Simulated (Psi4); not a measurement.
# SnCl2F2 (SMILES [F][Sn]([F])([Cl])[Cl]): HSE06/def2-SVP (core potential)

Aim: the vertical ionisation energy of SnCl2F2 at HSE06/def2-SVP (core potential), from 2 runs. 

The results are computed with Psi4 1.11.

1 further run of the same task is left out (set aside as unsound or not needed).

## Step 1: The system as given

The species is SnCl2F2 (5 atoms), meant as a singlet with charge 0. SMILES: `[F][Sn]([F])([Cl])[Cl]`. The shape is that of a PBE0-D4/def2-TZVP optimisation.

Bond lengths: F1–Sn2 1.887 Å, Sn2–F3 1.887 Å, Sn2–Cl4 2.271 Å, Sn2–Cl5 2.271 Å. Angles: F1–Sn2–F3 105.5°, F1–Sn2–Cl4 109.3°, F1–Sn2–Cl5 109.3°, F3–Sn2–Cl4 109.2°, F3–Sn2–Cl5 109.2°, Cl4–Sn2–Cl5 114.0°.

## Step 2: Energy and gradient at HSE06/def2-SVP (core potential)

File job.json:

```json
{
  "schema_name": "qcschema_input",
  "schema_version": 1,
  "molecule": {
    "schema_name": "qcschema_molecule",
    "schema_version": 2,
    "symbols": ["F", "Sn", "F", "Cl", "Cl"],
    "geometry": [-0.25700275, -0.60187777, 3.53662244, 0.05971535, -0.06916398, 0.02570028, 2.85159672, -2.04128216, -0.98851574, -3.4727497, -1.49855282, -1.94641791, 0.91273772, 4.07179288, -0.70562373],
    "molecular_charge": 0,
    "molecular_multiplicity": 1,
    "fix_symmetry": "c1"
  },
  "driver": "gradient",
  "model": {
    "method": "hse06",
    "basis": "def2-SVP"
  },
  "keywords": {
    "puream": true,
    "e_convergence": 1e-09,
    "d_convergence": 1e-08,
    "scf_type": "pk",
    "dft_radial_points": 99,
    "dft_spherical_points": 590,
    "scf_properties": ["MAYER_INDICES", "MULLIKEN_CHARGES", "WIBERG_LOWDIN_INDICES"]
  }
}
```

Command:

```sh
$ psi4 --qcschema job.json -n 1 --memory 2200MB
```

stdout:

```text
Psi4 1.11 release

gradient() will perform analytic gradient computation.

   => Loading Basis Set <=

    Name: DEF2-SVP
    Role: ORBITAL
    Keyword: BASIS

    !!!  WARNING: ECP capability is in beta. Please check occupations closely.  !!!

         ---------------------------------------------------------
                                   SCF
                              RKS Reference
                        1 Threads,   2098 MiB Core
         ---------------------------------------------------------

  ==> Geometry <==

    Molecular point group: c1
    Full point group: C1

    Geometry (in Bohr), charge = 0, multiplicity = 1:

       Center              X                  Y                   Z               Mass
    ------------   -----------------  -----------------  -----------------  -----------------
         F           -0.111865747762    -0.740022850596     3.717661633693    18.998403162730
         SN           0.204852352238    -0.207309060596     0.206739473693   119.902201630000
         F            2.996733722238    -2.179427240596    -0.807476546307    18.998403162730
         CL          -3.327612697762    -1.636697900596    -1.765378716307    34.968852682000
         CL           1.057874722238     3.933647799404    -0.524584536307    34.968852682000

  Running in c1 symmetry.

  Rotational constants: A =      0.07203  B =      0.04968  C =      0.04194 [cm^-1]
  Rotational constants: A =   2159.35184  B =   1489.43231  C =   1257.22390 [MHz]
  Nuclear repulsion =  435.160609086283159

  Charge       = 0
  Multiplicity = 1
  Electrons    = 74
  Nalpha       = 37
  Nbeta        = 37

  ==> Algorithm <==

  SCF Algorithm Type is PK.
  DIIS enabled.
  MOM disabled.
  Fractional occupation disabled.
  Guess Type is SAD.
  Energy threshold   = 1.00e-09
  Density threshold  = 1.00e-08
  Integral threshold = 1.00e-12

  ==> Primary Basis <==

  Basis Set: DEF2-SVP
    Blend: DEF2-SVP
    Number of shells: 38
    Number of basis functions: 90
    Number of Cartesian functions: 96
    Spherical Harmonics?: true
    Max angular momentum: 2

  Core potential: DEF2-SVP
    Number of shells: 4
    Number of ECP primitives: 18
    Number of ECP core electrons: 28
    Max angular momentum: 3

  ==> DFT Potential <==

   => LibXC <=

    Version 7.1.2

   => Composite Functional: HSE06 <=

    HSE06 Hyb-GGA Exchange-Correlation Functional

    Deriv               =              1
    GGA                 =           TRUE
    Meta                =          FALSE

    Exchange Hybrid     =           TRUE
    MP2 Hybrid          =          FALSE

   => Exchange Functionals <=

    1.0000   short-range part of the PBE (default w=0 gives PBEh) [omega = 0.1100]
    -0.2500   short-range part of the PBE (default w=0 gives PBEh) [omega = 0.1100]

   => Exact (HF) Exchange <=

    -0.2500            HF,LR [omega = 0.1100]
    0.2500               HF

   => Correlation Functionals <=

    1.0000   Perdew, Burke & Ernzerhof

   => LibXC Density Thresholds  <==

    XC_HYB_GGA_XC_HSE06:  1.00E-15

   => Molecular Quadrature <=

    Radial Scheme          =       TREUTLER
    Pruning Scheme         =           NONE
    Nuclear Scheme         =       TREUTLER

    Blocking Scheme        =         OCTREE
    BS radius alpha        =              1
    Pruning alpha          =              1
    Radial Points          =             99
    Spherical Points       =            590
    Total Points           =         275598
    Total Blocks           =           2113
    Max Points             =            256
    Max Functions          =             83
    Weights Tolerance      =       1.00E-15

  ==> Integral Setup <==

  Using in-core PK algorithm.
   Calculation information:
      Number of atoms:                   5
      Number of AO shells:              38
      Number of primitives:             83
      Number of atomic orbitals:        96
      Number of basis functions:        90

      Integral cutoff                 1.00e-12
      Number of threads:                 1

  Performing in-core PK
  Using 25159680 doubles for integral storage.
  We computed 208082 shell quartets total.
  Whereas there are 274911 unique shell quartets.

  Computing range-separated integrals for PK
  We computed 208082 wK shell quartets total.
  Whereas there are 274911 wK unique shell quartets.

  ==> DiskJK: Disk-Based J/K Matrices <==

    J tasked:                  Yes
    K tasked:                  Yes
    wK tasked:                 Yes
    Omega:               1.100E-01
    Memory [MiB]:             1099
    Schwarz Cutoff:          1E-12

  Cached 100.0% of DFT collocation blocks in 0.463 [GiB].

  Minimum eigenvalue in the overlap matrix is 2.6999072861E-02.
  Reciprocal condition number of the overlap matrix is 7.9775865742E-03.
    Using symmetric orthogonalization.

  ==> Pre-Iterations <==

  SCF Guess: Superposition of Atomic Densities via on-the-fly atomic UHF (no occupation information).

   -------------------------
    Irrep   Nso     Nmo
   -------------------------
     A         90      90
   -------------------------
    Total      90      90
   -------------------------

  ==> Iterations <==

                        Total Energy        Delta E     RMS |[F,P]|

   @RKS iter SAD: -1332.10042554421148   -1.33210e+03   0.00000e+00
   @RKS iter   1: -1333.48620247853751   -1.38578e+00   7.09100e-03 DIIS/ADIIS
   @RKS iter   2: -1333.16155014615242    3.24652e-01   1.28502e-02 DIIS/ADIIS
   @RKS iter   3: -1333.62558539244583   -4.64035e-01   1.25795e-03 DIIS/ADIIS
   @RKS iter   4: -1333.63125514426451   -5.66975e-03   2.30581e-04 DIIS/ADIIS
   @RKS iter   5: -1333.63136066767925   -1.05523e-04   1.53116e-04 DIIS/ADIIS
   @RKS iter   6: -1333.63142736145551   -6.66938e-05   2.82064e-05 DIIS
   @RKS iter   7: -1333.63142979339045   -2.43193e-06   5.41962e-06 DIIS
   @RKS iter   8: -1333.63142993671318   -1.43323e-07   2.43121e-06 DIIS
   @RKS iter   9: -1333.63142996378542   -2.70722e-08   2.64064e-07 DIIS
   @RKS iter  10: -1333.63142996405986   -2.74440e-10   7.25682e-08 DIIS
   @RKS iter  11: -1333.63142996409715   -3.72893e-11   1.98414e-08 DIIS
   @RKS iter  12: -1333.63142996409078    6.36646e-12   5.99925e-09 DIIS
  Energy and wave function converged.

  ==> Post-Iterations <==

   Electrons on quadrature grid:
      Ntotal   =   74.0000171581 ; deviation = 1.716e-05

    Orbital Energies [Eh]
    ---------------------

    Doubly Occupied:

       1A   -101.709273     2A   -101.709243     3A    -24.756138
       4A    -24.756109     5A     -9.553893     6A     -9.553876
       7A     -7.292001     8A     -7.291992     9A     -7.284075
      10A     -7.284063    11A     -7.284060    12A     -7.284053
      13A     -5.235598    14A     -3.570608    15A     -3.569365
      16A     -3.568712    17A     -1.204607    18A     -1.191659
      19A     -1.141821    20A     -1.133467    21A     -1.132963
      22A     -1.112002    23A     -1.082935    24A     -0.864181
      25A     -0.849072    26A     -0.560335    27A     -0.461373
      28A     -0.454325    29A     -0.451984    30A     -0.417457
      31A     -0.414170    32A     -0.412319    33A     -0.397458
      34A     -0.367269    35A     -0.365038    36A     -0.358880
      37A     -0.355420

    Virtual:

      38A     -0.130697    39A     -0.009563    40A      0.001824
      41A      0.020127    42A      0.108467    43A      0.171759
      44A      0.215932    45A      0.224668    46A      0.300658
      47A      0.321567    48A      0.406090    49A      0.440231
      50A      0.481644    51A      0.558418    52A      0.599778
      53A      0.722590    54A      0.730388    55A      0.732699
      56A      0.736290    57A      0.738609    58A      0.772443
      59A      0.774266    60A      0.780132    61A      0.827930
      62A      0.857079    63A      0.896957    64A      0.916389
      65A      0.925714    66A      1.005047    67A      1.170753
      68A      1.178333    69A      1.194128    70A      1.236075
      71A      1.258416    72A      1.262771    73A      1.349947
      74A      1.373651    75A      1.661730    76A      1.690245
      77A      3.040511    78A      3.061899    79A      3.064424
      80A      3.067730    81A      3.073077    82A      3.098045
      83A      3.102131    84A      3.133043    85A      3.191912
      86A      3.199646    87A     15.133523    88A     15.190779
      89A     15.197283    90A     51.849546

    Final Occupation by Irrep:
              A
    DOCC [    37 ]
    NA   [    37 ]
    NB   [    37 ]

  @RKS Final Energy: -1333.63142996409078

   => Energetics <=

    Nuclear Repulsion Energy =            435.1606090862831593
    One-Electron Energy =               -2792.5639004821146045
    Two-Electron Energy =                1097.0177878441043049
    DFT Exchange-Correlation Energy =     -73.2459264123637581
    Empirical Dispersion Energy =           0.0000000000000000
    VV10 Nonlocal Energy =                  0.0000000000000000
    Total Energy =                      -1333.6314299640907848

Computation Completed

Properties will be evaluated at   0.000000,   0.000000,   0.000000 [a0]

Properties computed using the SCF density matrix

 Multipole Moments:

 ------------------------------------------------------------------------------------
     Multipole            Electronic (a.u.)      Nuclear  (a.u.)        Total (a.u.)
 ------------------------------------------------------------------------------------

 L = 1.  Multiply by 2.5417464519 to convert [e a0] to [Debye]
 Dipole X            :          7.7892299           -8.1149821           -0.3257521
 Dipole Y            :         -7.8826036            8.2122981            0.3296945
 Dipole Z            :          7.8611101           -8.1894411           -0.3283310
 Magnitude           :                                                    0.5679914

 ------------------------------------------------------------------------------------
  Mulliken Charges: (a.u.)
   Center  Symbol    Alpha    Beta     Spin     Total
       1     F     4.69834  4.69834  0.00000 -0.39668
       2    SN    10.40502 10.40502  0.00000  1.18996
       3     F     4.69835  4.69835  0.00000 -0.39670
       4    CL     8.59915  8.59915  0.00000 -0.19830
       5    CL     8.59914  8.59914  0.00000 -0.19828

   Total alpha = 37.00000, Total beta = 37.00000, Total charge =  0.00000

  Mayer Bond Indices:

  Irrep: 1 Size: 5 x 5

                 1                   2                   3                   4                   5

    1     0.00000000000000     0.91916974053411     0.02266668505716     0.03311059387863     0.03311005129077
    2     0.91916974053411     0.00000000000000     0.91913933687489     1.08160170671293     1.08162718545819
    3     0.02266668505716     0.91913933687489     0.00000000000000     0.03311250643115     0.03311194481699
    4     0.03311059387863     1.08160170671293     0.03311250643115     0.00000000000000     0.05187936262752
    5     0.03311005129077     1.08162718545819     0.03311194481699     0.05187936262752     0.00000000000000

  Atomic Valences:

 #  #
 Irrep: 1
      1:    1.008057070760671
      2:    4.001537969580108
      3:    1.008030473180188
      4:    1.199704169650230
      5:    1.199728544193476

  Wiberg Bond Indices using Orthogonal Lowdin Orbitals:

  Irrep: 1 Size: 5 x 5

                 1                   2                   3                   4                   5

    1     0.00000000000000     1.16750635513449     0.03085239311528     0.04084194299188     0.04084179336083
    2     1.16750635513449     0.00000000000000     1.16739180581304     1.40193599211876     1.40198295416264
    3     0.03085239311528     1.16739180581304     0.00000000000000     0.04084395352529     0.04084374415035
    4     0.04084194299188     1.40193599211876     0.04084395352529     0.00000000000000     0.05762727324060
    5     0.04084179336083     1.40198295416264     0.04084374415035     0.05762727324060     0.00000000000000

  Atomic Valences:

 #  #
 Irrep: 1
      1:    1.280042484602483
      2:    5.138817107228936
      3:    1.279931896603962
      4:    1.541249161876528
      5:    1.541295764914432

	total time  =         18 seconds =       0.30 minutes

         ------------------------------------------------------------
                                   SCF GRAD
         ------------------------------------------------------------

  ==> Geometry <==

    Molecular point group: c1
    Full point group: C1

    Geometry (in Bohr), charge = 0, multiplicity = 1:

       Center              X                  Y                   Z               Mass
    ------------   -----------------  -----------------  -----------------  -----------------
         F           -0.111865747762    -0.740022850596     3.717661633693    18.998403162730
         SN           0.204852352238    -0.207309060596     0.206739473693   119.902201630000
         F            2.996733722238    -2.179427240596    -0.807476546307    18.998403162730
         CL          -3.327612697762    -1.636697900596    -1.765378716307    34.968852682000
         CL           1.057874722238     3.933647799404    -0.524584536307    34.968852682000

  Nuclear repulsion =  435.160609086283159

  ==> Basis Set <==

  Basis Set: DEF2-SVP
    Blend: DEF2-SVP
    Number of shells: 38
    Number of basis functions: 90
    Number of Cartesian functions: 96
    Spherical Harmonics?: true
    Max angular momentum: 2

  Core potential: DEF2-SVP
    Number of shells: 4
    Number of ECP primitives: 18
    Number of ECP core electrons: 28
    Max angular momentum: 3

  ==> DirectJKGrad: Integral-Direct SCF Gradients <==

    Gradient:                    1
    J tasked:                  Yes
    K tasked:                  Yes
    wK tasked:                 Yes
    Omega:               1.100E-01
    Integrals threads:           1
    Schwarz Cutoff:          1E-12

  ==> DFT Potential <==

   => LibXC <=

    Version 7.1.2

   => Composite Functional: HSE06 <=

    HSE06 Hyb-GGA Exchange-Correlation Functional

    Deriv               =              1
    GGA                 =           TRUE
    Meta                =          FALSE

    Exchange Hybrid     =           TRUE
    MP2 Hybrid          =          FALSE

   => Exchange Functionals <=

    1.0000   short-range part of the PBE (default w=0 gives PBEh) [omega = 0.1100]
    -0.2500   short-range part of the PBE (default w=0 gives PBEh) [omega = 0.1100]

   => Exact (HF) Exchange <=

    -0.2500            HF,LR [omega = 0.1100]
    0.2500               HF

   => Correlation Functionals <=

    1.0000   Perdew, Burke & Ernzerhof

   => LibXC Density Thresholds  <==

    XC_HYB_GGA_XC_HSE06:  1.00E-15

   => Molecular Quadrature <=

    Radial Scheme          =       TREUTLER
    Pruning Scheme         =           NONE
    Nuclear Scheme         =       TREUTLER

    Blocking Scheme        =         OCTREE
    BS radius alpha        =              1
    Pruning alpha          =              1
    Radial Points          =             99
    Spherical Points       =            590
    Total Points           =         275598
    Total Blocks           =           2113
    Max Points             =            256
    Max Functions          =             83
    Weights Tolerance      =       1.00E-15

  -Total Gradient:
     Atom            X                  Y                   Z
    ------   -----------------  -----------------  -----------------
       1        0.001319619644     0.002339107969    -0.015165004239
       2        0.003125591700    -0.003164203970     0.003234940416
       3       -0.012005805164     0.008494514339     0.004298810561
       4        0.009851845301     0.003771485679     0.005567039894
       5       -0.002193542991    -0.011539599265     0.002162639528

	total time  =          9 seconds =       0.15 minutes

    Psi4 run time: 0:00:26.51
```

The result, in JSON:

```text
{
 "driver": "gradient",
 "model": {
  "method": "hse06",
  "basis": "def2-SVP"
 },
 "success": true,
 "return_result": [0.001319619644167774, 0.0023391079687787135, -0.015165004239291457, 0.0031255917004759095, -0.0031642039701226437, 0.003234940415689558, -0.01200580516394413, 0.008494514339117964, 0.0042988105610340735, 0.009851845301146245, 0.003771485678875003, 0.005567039894367992, -0.002193542991067561, -0.011539599264901168, 0.0021626395277623],
 "properties": {
  "calcinfo_nbasis": 90,
  "calcinfo_nmo": 90,
  "calcinfo_nalpha": 37,
  "calcinfo_nbeta": 37,
  "calcinfo_natom": 5,
  "nuclear_repulsion_energy": 435.16060908628316,
  "return_energy": -1333.6314299640908,
  "return_gradient": [0.001319619644167774, 0.0023391079687787135, -0.015165004239291457, 0.0031255917004759095, -0.0031642039701226437, 0.003234940415689558, -0.01200580516394413, 0.008494514339117964, 0.0042988105610340735, 0.009851845301146245, 0.003771485678875003, 0.005567039894367992, -0.002193542991067561, -0.011539599264901168, 0.0021626395277623],
  "scf_one_electron_energy": -2792.5639004821146,
  "scf_two_electron_energy": 1097.0177878441043,
  "scf_xc_energy": -73.24592641236376,
  "scf_dipole_moment": [-0.32575212859266856, 0.329694541802656, -0.32833100914607005],
  "scf_total_energy": -1333.6314299640908,
  "scf_total_gradient": [0.001319619644167774, 0.0023391079687787135, -0.015165004239291457, 0.0031255917004759095, -0.0031642039701226437, 0.003234940415689558, -0.01200580516394413, 0.008494514339117964, 0.0042988105610340735, 0.009851845301146245, 0.003771485678875003, 0.005567039894367992, -0.002193542991067561, -0.011539599264901168, 0.0021626395277623],
  "scf_iterations": 12
 }
}
```

Run time: 28 s. Hardware: 1 thread of Intel Xeon 6975P-C (Granite Rapids), shared host; peak memory 0.88 GiB.

[end of part 1 of 2]
